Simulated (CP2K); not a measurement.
**C2H3ClFNSi (SMILES F[Si]1(Cl)CC=N1): MNDO**

What is the energy difference between two shapes of C2H3ClFNSi at MNDO? 

The calculation is run with CP2K 2026.2.

4 further runs of the same task are left out: 2 that didn't finish, 2 set aside as unsound or not needed.

### 1 The system as given

C2H3ClFNSi: 9 atoms, total charge 0, spin state singlet. As SMILES, `F[Si]1(Cl)CC=N1`. Geometry: relaxed at GFN2-xTB.

Bond lengths: F1–Si2 1.612 Å, Si2–Cl3 1.986 Å, Si2–C4 1.923 Å, C4–C5 1.499 Å, Si2–N6 1.785 Å, C5–N6 1.279 Å, C4–H7 1.088 Å, C4–H8 1.087 Å, C5–H9 1.079 Å. Some angles: F1–Si2–Cl3 107.2°, F1–Si2–C4 113.1°, F1–Si2–N6 112.7°, Cl3–Si2–C4 124.8°, Cl3–Si2–N6 120.8°, C4–Si2–N6 75.6°, Si2–C4–C5 81.3°, C4–C5–N6 109.8°, Si2–N6–C5 93.2°, Si2–C4–H7 118.5°.

### 2 Energy and gradient at MNDO

Input file molecule.xyz:

```xyz
9

F      0.809820    -2.138170     0.628910
Si     0.945430    -0.568650     0.286030
Cl     2.866700    -0.209910    -0.066490
C     -0.508320     0.098590    -0.781160
C     -0.858980     0.760360     0.516780
N      0.013610     0.464630     1.404140
H     -1.261360    -0.604360    -1.129660
H     -0.299710     0.802900    -1.583080
H     -1.707190     1.394600     0.724530
```

Input file cp2k_ase.py:

```python
import numpy as np
from ase.io import read
from ase.calculators.cp2k import CP2K

atoms = read("molecule.xyz")
atoms.set_cell([14.6, 13.5, 13.0])
atoms.center()
cp2k_input = """
&FORCE_EVAL
  METHOD QS
  &DFT
    CHARGE 0
    MULTIPLICITY 1
    # Quickstep
    &QS
      METHOD MNDO
      EPS_DEFAULT 1.0E-10
      &SE
        &COULOMB
          CUTOFF [angstrom] 50
          RC_RANGE [angstrom] 0
        &END COULOMB
        &EXCHANGE
          CUTOFF [angstrom] 50
          RC_RANGE [angstrom] 0
        &END EXCHANGE
      &END SE
    &END QS
    # isolated system
    &POISSON
      PERIODIC NONE
      POISSON_SOLVER ANALYTIC
    &END POISSON
    # self-consistent field
    &SCF
      SCF_GUESS ATOMIC
      EPS_SCF 1.0E-06
      MAX_SCF 150
      ADDED_MOS 8
      &DIAGONALIZATION
        ALGORITHM STANDARD
      &END DIAGONALIZATION
      &MIXING
        METHOD DIRECT_P_MIXING
        ALPHA 0.4
      &END MIXING
    &END SCF
    # extra output
    &PRINT
      &MOMENTS
        PERIODIC F
        REFERENCE COM
        MAX_MOMENT 1
      &END MOMENTS
      &MO ON
        ENERGIES T
        OCCUPATION_NUMBERS T
        NDIGITS 6
        &EACH
          QS_SCF 0
        &END EACH
        ADD_LAST NUMERIC
      &END MO
      &HIRSHFELD OFF
      &END HIRSHFELD
    &END PRINT
  &END DFT
  &SUBSYS
  &END SUBSYS
&END FORCE_EVAL
"""
calculator = CP2K(command="cp2k.psmp -s", label="mol", inp=cp2k_input, basis_set=None, basis_set_file=None, potential_file=None, pseudo_potential=None, xc=None, cutoff=None, max_scf=None, charge=None, uks=False,
            force_eval_method=None, print_level="LOW", poisson_solver=None, stress_tensor=False)
atoms.calc = calculator
print("E / eV:", round(atoms.get_potential_energy(), 6))
forces = atoms.get_forces()
print(np.array2string(forces, precision=5, suppress_small=True))
print("largest force / (eV/A): %.4f" % np.linalg.norm(forces, axis=1).max())
```

Run with:

```bash
$ OMP_NUM_THREADS=1 python cp2k_ase.py
```

Log:

```text
E / eV: -1429.713687
[[ 0.08239  1.13608 -0.13655]
 [-3.31692 -1.61111 -0.1602 ]
 [ 2.19369  0.64122 -0.45806]
 [ 1.32284 -0.55286  0.4307 ]
 [-0.87212  0.66985  0.18097]
 [ 1.1948  -0.41488  1.01471]
 [-0.29078 -0.40929 -0.23668]
 [ 0.18553  0.26461 -0.44258]
 [-0.49945  0.27638 -0.19231]]
largest force / (eV/A): 3.6910
```

mol.out:

```text
CP2K| version string:                                       CP2K version 2026.2
 CP2K| Input file name                                                   mol.inp

[... 19 lines left out ...]
 *** WARNING in qs_kind_types.F:2264 :: Information provided in the input ***
[... 8 lines left out ...]
 *** WARNING in qs_kind_types.F:2264 :: Information provided in the input ***
[... 78 lines left out ...]
  *** SCF run converged in    17 steps ***
[... 23 lines left out ...]
 SE_DIPOLE| Dipole type                                             non-periodic
[... 2 lines left out ...]
 SE_DIPOLE| Derivative [a.u.]       0.00000000       0.00000000       0.00000000
[... 27 lines left out ...]
 -------------------------------------------------------------------------------
```

Run time: 0.71 s. Hardware: 1 thread of Arm Neoverse V2, shared host.

### 3 The distorted shape at the same level

Input file molecule.xyz:

```xyz
9

F      0.558743    -2.042006     0.642028
Si     1.100050    -0.517811     0.191868
Cl     2.831867    -0.269841    -0.126693
C     -0.471275     0.065971    -0.815803
C     -0.868822     0.775916     0.341145
N     -0.073213     0.416654     1.447321
H     -1.397623    -0.699983    -1.083928
H     -0.240691     0.847306    -1.682652
H     -1.702934     1.424567     0.708400
```

Input file run.py:

```python
import numpy as np
from ase.io import read
from ase.calculators.cp2k import CP2K

atoms = read("molecule.xyz")
atoms.set_cell([14.5, 13.5, 13.1])
atoms.center()
template = """
&FORCE_EVAL
    METHOD QS
    &DFT
        # Quickstep
        &QS
            METHOD MNDO
            EPS_DEFAULT 1.0E-10
            &SE
                &COULOMB
                    CUTOFF [angstrom] 50
                    RC_RANGE [angstrom] 0
                &END COULOMB
                &EXCHANGE
                    CUTOFF [angstrom] 50
                    RC_RANGE [angstrom] 0
                &END EXCHANGE
            &END SE
        &END QS
        &POISSON
            PERIODIC NONE
            POISSON_SOLVER ANALYTIC
        &END POISSON
        &SCF
            SCF_GUESS ATOMIC
            EPS_SCF 1.0E-06
            MAX_SCF 150
            ADDED_MOS 8
            &DIAGONALIZATION
                ALGORITHM STANDARD
            &END DIAGONALIZATION
            &MIXING
                METHOD DIRECT_P_MIXING
                ALPHA 0.4
            &END MIXING
        &END SCF
        # extra output
        &PRINT
            &MOMENTS
                PERIODIC F
                REFERENCE COM
                MAX_MOMENT 1
            &END MOMENTS
            &MO ON
                ENERGIES T
                OCCUPATION_NUMBERS T
                NDIGITS 6
                &EACH
                    QS_SCF 0
                &END EACH
                ADD_LAST NUMERIC
            &END MO
            &HIRSHFELD OFF
            &END HIRSHFELD
        &END PRINT
    &END DFT
    &SUBSYS
    &END SUBSYS
&END FORCE_EVAL
"""
calc = CP2K(command="cp2k.psmp -s", label="calc", inp=template, basis_set=None, basis_set_file=None, potential_file=None, pseudo_potential=None, xc=None, cutoff=None, max_scf=None, charge=None, uks=False,
            force_eval_method=None, print_level="LOW", poisson_solver=None, stress_tensor=False)
atoms.calc = calc
print("E / eV:", round(atoms.get_potential_energy(), 6))
forces = atoms.get_forces()
print(np.array2string(forces, precision=5, suppress_small=True))
print("largest force / (eV/A): %.4f" % np.linalg.norm(forces, axis=1).max())
```

Run with:

```bash
$ OMP_NUM_THREADS=1 python run.py
```

Log:

```text
E / eV: -1426.337857
[[  2.02826   2.12707  -0.94778]
 [-15.33218  -3.3152    3.89475]
 [  9.43461   1.369    -1.71132]
 [ -0.00185  -0.75546  -4.61808]
 [  2.00994   0.12919  10.50878]
 [ -1.00121   1.17064  -7.33359]
 [  3.19984   2.07786   0.20343]
 [ -0.69109  -2.30717   1.46856]
 [  0.35368  -0.49593  -1.46476]]
largest force / (eV/A): 16.1628
```

calc.out:

```text
CP2K| version string:                                       CP2K version 2026.2
 CP2K| Input file name                                                  calc.inp

[... 19 lines left out ...]
 *** WARNING in qs_kind_types.F:2264 :: Information provided in the input ***
[... 8 lines left out ...]
 *** WARNING in qs_kind_types.F:2264 :: Information provided in the input ***
[... 79 lines left out ...]
  *** SCF run converged in    18 steps ***
[... 23 lines left out ...]
 SE_DIPOLE| Dipole type                                             non-periodic
[... 2 lines left out ...]
 SE_DIPOLE| Derivative [a.u.]       0.00000000       0.00000000       0.00000000
[... 27 lines left out ...]
 -------------------------------------------------------------------------------
```

Wall time 0.71 s (1 thread of Arm Neoverse V2, shared host).

### 4 Outcome

Level: MNDO.

| quantity | value |
| --- | --- |
| first shape: total energy | -52.54101 Eh |
| first shape: dipole moment | 2.90 D |
| first shape: HOMO energy | -10.74 eV |
| first shape: LUMO energy | -0.69 eV |
| first shape: HOMO–LUMO gap | 10.05 eV |
| first shape: heat of formation | -104.0 kcal/mol |
| distorted shape: total energy | -52.41695 Eh |
| distorted shape: dipole moment | 3.21 D |
| distorted shape: HOMO energy | -10.17 eV |
| distorted shape: LUMO energy | -1.08 eV |
| distorted shape: HOMO–LUMO gap | 9.10 eV |
| distorted shape: heat of formation | -26.2 kcal/mol |
| energy change with the atoms displaced | 3.376 eV |

What this shows: With the atoms displaced the energy rises by 3.38 eV (78 kcal/mol). The first shape isn't relaxed at this level, so the change isn't measured from a minimum.
